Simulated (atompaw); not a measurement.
# Pseudopotential generation for europium: PAW (atompaw), PBEsol

Aim: build the potential from the settings below, then test how well it stands in for the atom: scattering, ghost states and the plane-wave cutoff that it needs.

Method: atompaw 4.2.0.5, PBEsol, scalar-relativistic.

**1. The atom and the settings**

Typed settings, in words:

```json
{"element": "europium (Eu, Z = 63)", "type": "PAW", "frozen core": "[Kr] 4d10", "valence charge": "17", "reference configuration": "4f7 5s2 5p6 5d0 6s1.5 6p0 (charge +0.5)", "partial waves": "5s (bound): rc 1.80 bohr; 6s (bound): rc 3.00 bohr; 5p (bound): rc 2.85 bohr; 6p (bound, empty): rc 3.00 bohr; 5d (bound, empty): rc 3.00 bohr; 5d channel at 1.75 Ry: rc 3.00 bohr; 4f (bound): rc 1.35 bohr; 4f channel at 0.75 Ry: rc 1.35 bohr", "local potential": "bessel scheme, radius 2.25 bohr", "core correction": "smooth core density matched at 2.60 bohr", "augmentation charge": "sinc compensation charge, radius 2.80 bohr; PAW radius 3.00 bohr; waves and projectors: custom rrkj gramschmidtortho"}
```

The nodes and maxima of the atom's own shells, from an earlier all-electron run, set the scale for the radii.

All-electron outer shells of the reference configuration (PBEsol, scalar-relativistic, ld1.x):

```csv
shell,level (eV),outermost node (bohr),outermost maximum (bohr)
4p,-260.97,0.30,0.55
4d,-137.66,0.27,0.57
5s,-47.68,0.67,1.23
5p,-26.77,0.72,1.41
6s,-6.02,1.66,3.51
4f,-5.71,–,0.60
5d,-4.23,0.82,2.11
6p,-3.17,2.00,4.57
```

**2. Generation**

Eu.input

```
Eu 63
GGA-PBESOL scalarrelativistic loggrid 2001 logderivrange -6 5 276
6 6 5 4 0 0
6 0 1.5
6 1 0
5 2 0
4 3 7
0 0 0
c
c
c
c
v
v
c
c
c
v
v
c
c
v
v
3
3.00 2.80 2.25 2.60
n
n
y
1.75
n
y
0.75
n
custom rrkj gramschmidtortho sinc
bessel
1.80
3.00
2.85
3.00
3.00
3.00
1.35
1.35
PWSCFOUT
UPFDX 0.0125d0 UPFXMIN -7.d0 UPFZMESH 63.d0
END
```

Started as:

```sh
atompaw < Eu.input > Eu.log
```

What the program wrote to the file Eu (summary file):

```text
 Completed calculations for Eu (AE)

 Exchange-correlation type: GGA, Perdew-Burke-Ernzerhof modified (PBEsol)

 Radial integration grid is logarithmic 
 r0 =   1.0731559E-04 h =   6.7608823E-03   n =      2001 rmax =   8.0000000E+01

 Scalar relativistic calculation

 AEatom converged in  33 iterations
   nz     =  63.00
   delta  =       2.702890072932E-14

 All Electron Orbital energies:         
  n  l      occupancy      energy
  1  0      2.0000000E+00 -3.5539492E+03
  2  0      2.0000000E+00 -5.8380646E+02
  3  0      2.0000000E+00 -1.2862043E+02
  4  0      2.0000000E+00 -2.5689226E+01
  5  0      2.0000000E+00 -3.5047353E+00
  6  0      1.5000000E+00 -4.4224701E-01
  2  1      6.0000000E+00 -5.2022090E+02
  3  1      6.0000000E+00 -1.0883572E+02
  4  1      6.0000000E+00 -1.9180981E+01
  5  1      6.0000000E+00 -1.9678412E+00
  6  1      0.0000000E+00 -2.3299751E-01
  3  2      1.0000000E+01 -8.2378677E+01
  4  2      1.0000000E+01 -1.0117930E+01
  5  2      0.0000000E+00 -3.1125171E-01
  4  3      7.0000000E+00 -4.1976917E-01

 Total energy
   Total                    :   -21680.42994846167494

 ---
 Completed calculations for Eu (SC)

 Exchange-correlation type: GGA, Perdew-Burke-Ernzerhof modified (PBEsol)

 Radial integration grid is logarithmic 
 r0 =   1.0731559E-04 h =   6.7608823E-03   n =      2001 rmax =   8.0000000E+01

 Scalar relativistic calculation

 SCatom converged in   4 iterations
   nz     =  63.00
   delta  =       2.774441052791E-14

 Valence Electron Orbital energies:         
  n  l      occupancy      energy
   5  0      2.0000000E+00 -3.5047353E+00
   6  0      1.5000000E+00 -4.4224701E-01
   5  1      6.0000000E+00 -1.9678412E+00
   6  1      0.0000000E+00 -2.3299751E-01
   5  2      0.0000000E+00 -3.1125171E-01
   4  3      7.0000000E+00 -4.1976916E-01

 Total energy
   Total                    :   -21680.42994846534930
   Valence                  :     -634.27732935507959

 PAW parameters: 
       lmax =            3
         rc =    3.0130849334651644     
        irc =         1516
   rc_shape =    2.8161005225189091     
    rc_vloc =    2.2529365386753466     
    rc_core =    2.6142584642985862     
   Vloc: truncated form - Vps(r)=A.sin(qr)/r for r<rc
   Projector type: RRKJ pseudization + Gram-Schmidt ortho.
   Sinc^2 compensation charge shape zeroed at   2.8161E+00

 Number of basis functions     8
 No.   n  nodes  l      Energy         Cp coeff         Occ
  1    5    4    0   -0.3504735E+01  0.1000000E+01  0.2000000E+01
  2    6    5    0   -0.4422470E+00  0.8684980E+00  0.1500000E+01
  3    5    3    1   -0.1967841E+01  0.1000000E+01  0.6000000E+01
  4    6    4    1   -0.2329975E+00  0.9891833E+00  0.0000000E+00
  5    5    2    2   -0.3112517E+00  0.1000000E+01  0.0000000E+00
  6  999    3    2    0.1750000E+01 -0.1472267E+01  0.0000000E+00
  7    4    0    3   -0.4197692E+00  0.1000000E+01  0.7000000E+01
  8  999    1    3    0.7500000E+00  0.1218291E+00  0.0000000E+00

 Eigenvalues of overlap operator (in the basis of projectors):
    1        2.44017892E-01
    2        2.79476002E-01
    3        1.85810275E+00
    4        3.07516494E+00
    5        1.11481668E+01
    6        1.59509998E+01
    7        2.79946068E+01
    8        4.07108065E+01

 Orbital leakage outside PAW augmentation regions
   orb  is_core?  %out_of_sphere
   1 0    T           0.00
   2 0    T          -0.00
   3 0    T          -0.00
   4 0    T           0.00
   5 0    F           0.41
   6 0    F          77.18
   2 1    T           0.00
   3 1    T          -0.00
   4 1    T           0.00
   5 1    F           2.45
   6 1    F          92.67
   3 2    T           0.00
   4 2    T           0.00
   5 2    F          42.01
   4 3    F           1.33

 Summary of PAW energies
   Total valence energy     :   -634.27634372182365
   Smooth energy            :     45.20824091894580
   One center               :   -679.48458464076941
   Smooth kinetic           :     58.67813222465334
   Vloc energy              :     -2.15648948223884
   Smooth exch-corr         :    -12.89928091390571
   One-center xc            :   -463.40483784980103
```

It took 11 s on 1 thread of Intel Xeon Platinum 8559C, shared host.

All-electron and pseudo partial waves u(r) = r·R(r), from the program's wave files:

| r (bohr) | 6s AE | 6s PS | 4f AE | 4f PS |
| --- | --- | --- | --- | --- |
| 0.115 | -0.0182 | -0.0025 | 0.0976 | 0.0009 |
| 0.231 | -0.0785 | -0.0043 | 0.4476 | 0.0140 |
| 0.346 | 0.1011 | -0.0049 | 0.7784 | 0.0620 |
| 0.462 | 0.1614 | -0.0038 | 0.9676 | 0.1642 |
| 0.577 | 0.0843 | -0.0003 | 1.0256 | 0.3157 |
| 0.692 | -0.0426 | 0.0058 | 1.0038 | 0.4881 |
| 0.808 | -0.1576 | 0.0151 | 0.9413 | 0.6389 |
| 0.923 | -0.2326 | 0.0276 | 0.8635 | 0.7274 |
| 1.038 | -0.2644 | 0.0435 | 0.7826 | 0.7424 |
| 1.154 | -0.2585 | 0.0631 | 0.7042 | 0.6995 |
| 1.269 | -0.2240 | 0.0859 | 0.6323 | 0.6325 |
| 1.385 | -0.1691 | 0.1122 | 0.5664 | 0.5664 |
| 1.500 | -0.1025 | 0.1411 | 0.5077 | 0.5077 |
| 1.615 | -0.0300 | 0.1726 | 0.4554 | 0.4554 |
| 1.731 | 0.0449 | 0.2064 | 0.4085 | 0.4085 |
| 1.846 | 0.1173 | 0.2414 | 0.3673 | 0.3673 |
| 1.962 | 0.1864 | 0.2777 | 0.3303 | 0.3303 |
| 2.077 | 0.2496 | 0.3138 | 0.2979 | 0.2979 |
| 2.192 | 0.3069 | 0.3496 | 0.2691 | 0.2691 |
| 2.308 | 0.3581 | 0.3846 | 0.2433 | 0.2433 |
| 2.423 | 0.4026 | 0.4176 | 0.2205 | 0.2205 |
| 2.538 | 0.4408 | 0.4484 | 0.2002 | 0.2002 |
| 2.654 | 0.4733 | 0.4765 | 0.1820 | 0.1820 |
| 2.769 | 0.5001 | 0.5010 | 0.1659 | 0.1659 |
| 2.885 | 0.5219 | 0.5221 | 0.1514 | 0.1514 |
| 3.000 | 0.5389 | 0.5389 | 0.1385 | 0.1385 |

**3. Scattering by logarithmic derivatives**

Taken from the files of the generation run. The phase is arctan(r·u′/u) with u = r·R, unwrapped, with energies in Ry. A pole is an energy at which the radial function vanishes at the test radius. The pseudo phase is shifted by a multiple of π to meet the all-electron one at the reference energy. Levels narrower than the energy grid can be missing from the poles. The last column is the largest difference on the grid between −1 and +1 Ry.

| channel | radius (bohr) | reference (Ry) | poles AE | poles PS | window around the reference with phases within 0.05 rad (Ry) | largest difference near zero (rad) |
| --- | --- | --- | --- | --- | --- | --- |
| s | 3.01 | -0.44 | -3.46, 2.13 | -3.46, 1.61 | below 1.4 | 0.038 |
| p | 3.01 | -0.23 | -1.82, 3.38 | -1.82, 2.14 | below 0.4 | 0.239 |
| d | 3.01 | -0.31 | 0.43 | 0.43 | below 2.5 | 0.004 |
| f | 3.01 | -0.42 | -0.38, 3.09 | -0.38, 3.12 | below 4.7 | 0.000 |

Phases (rad) along the scan:

| E (Ry) | p AE | p PS | f AE | f PS |
| --- | --- | --- | --- | --- |
| -6.00 | 1.424 | 1.420 | 1.440 | 1.440 |
| -5.52 | 1.416 | 1.412 | 1.435 | 1.435 |
| -5.04 | 1.407 | 1.403 | 1.429 | 1.429 |
| -4.56 | 1.395 | 1.391 | 1.422 | 1.422 |
| -4.08 | 1.381 | 1.376 | 1.414 | 1.414 |
| -3.60 | 1.361 | 1.356 | 1.405 | 1.405 |
| -3.12 | 1.330 | 1.325 | 1.395 | 1.395 |
| -2.64 | 1.266 | 1.259 | 1.381 | 1.381 |
| -2.16 | 0.726 | 0.710 | 1.365 | 1.365 |
| -1.68 | -1.663 | -1.666 | 1.342 | 1.342 |
| -1.20 | -1.786 | -1.788 | 1.308 | 1.308 |
| -0.72 | -1.872 | -1.874 | 1.234 | 1.234 |
| -0.24 | -1.998 | -1.998 | -1.815 | -1.815 |
| 0.24 | -2.278 | -2.291 | -1.975 | -1.975 |
| 0.72 | -3.143 | -3.343 | -2.216 | -2.216 |
| 1.20 | -4.117 | -4.312 | -3.023 | -3.023 |
| 1.68 | -4.436 | -4.587 | -4.152 | -4.151 |
| 2.16 | -4.568 | -4.717 | -4.499 | -4.497 |
| 2.64 | -4.641 | -4.816 | -4.636 | -4.633 |
| 3.12 | -4.691 | -4.928 | -4.717 | -4.713 |
| 3.60 | -4.729 | -5.112 | -4.782 | -4.775 |
| 4.08 | -4.765 | -5.583 | -4.852 | -4.838 |
| 4.56 | -4.801 | -6.715 | -4.955 | -4.920 |

**4. Cutoff and ghost test in a Bessel basis**

This step uses the generator's waves and projectors in a separate script. Basis: spherical Bessel functions vanishing at 20 bohr, q² up to the cutoff; potential fixed at the reference.

All-electron valence levels (Ry): 5s -3.5047, 6s -0.4422, 5p -1.9678, 6p -0.2330, 5d -0.3113, 4f -0.4198. The lowest levels of each channel (Ry) by cutoff; the last column sums, over occupied levels, occupation times the distance from the level at 400 Ry. A positive value at high cutoff is not a bound level.

| cutoff (Ry) | s #1 | s #2 | p #1 | p #2 | d #1 | f #1 | Σ f·Δε (mRy) |
| --- | --- | --- | --- | --- | --- | --- | --- |
| 8 | -3.4442 | -0.4422 | -1.9646 | -0.2016 | -0.3055 | 0.0143 | 3179.1 |
| 15 | -3.5029 | -0.4422 | -1.9677 | -0.2324 | -0.3111 | 0.0142 | 3041.9 |
| 21 | -3.5046 | -0.4423 | -1.9678 | -0.2327 | -0.3113 | 0.0141 | 3037.3 |
| 35 | -3.5046 | -0.4423 | -1.9678 | -0.2330 | -0.3113 | 0.0116 | 3019.4 |
| 45 | -3.5047 | -0.4423 | -1.9678 | -0.2330 | -0.3113 | -0.2402 | 1256.8 |
| 60 | -3.5047 | -0.4423 | -1.9678 | -0.2330 | -0.3113 | -0.3964 | 163.4 |
| 80 | -3.5047 | -0.4423 | -1.9678 | -0.2330 | -0.3113 | -0.4182 | 10.7 |
| 100 | -3.5047 | -0.4423 | -1.9678 | -0.2330 | -0.3113 | -0.4189 | 5.7 |
| 110 | -3.5047 | -0.4423 | -1.9678 | -0.2330 | -0.3113 | -0.4194 | 2.6 |
| 140 | -3.5047 | -0.4423 | -1.9678 | -0.2330 | -0.3113 | -0.4196 | 1.1 |
| 160 | -3.5047 | -0.4423 | -1.9678 | -0.2330 | -0.3113 | -0.4197 | 0.6 |
| 200 | -3.5047 | -0.4423 | -1.9678 | -0.2330 | -0.3113 | -0.4197 | 0.2 |
| 400 | -3.5047 | -0.4423 | -1.9678 | -0.2330 | -0.3113 | -0.4197 | 0.0 |

The sum stays within 10 mRy from 100 Ry and within 1 mRy from 160 Ry. The sum leaves out empty levels, which can need more. Ghost test: no level below the all-electron spectrum of its channel (s, p, d, f tested).

**5. Results**

| quantity | value |
| --- | --- |
| cutoffs for 10 and 1 mRy, occupied levels | 100 Ry and 160 Ry |
| bound ghosts | none found |
| largest phase difference near zero energy, channels read | 0.239 rad |
| lowest eigenvalue of the overlap (Bessel basis) | 0.107 (p) |
| share of valence orbitals outside the PAW sphere | 5s 0 %, 6s 77 %, 5p 2 %, 6p 93 %, 5d 42 %, 4f 1 % |
| UPF file | written |

**Reading.** By its cutoff, 100 Ry for the looser tolerance, it is hard. The slowest occupied level is 4f: taken alone it needs 100 Ry to come within 1 mRy, against 18 Ry for 5s. The Bessel-basis test finds no level below the valence levels. Near zero energy the largest phase difference among the channels read is 0.24 rad, in the p channel. In the s channel the atom's pole at 2.13 Ry sits lower, at 1.61 Ry, in the pseudo curve. All of this concerns the isolated atom, not yet a solid.
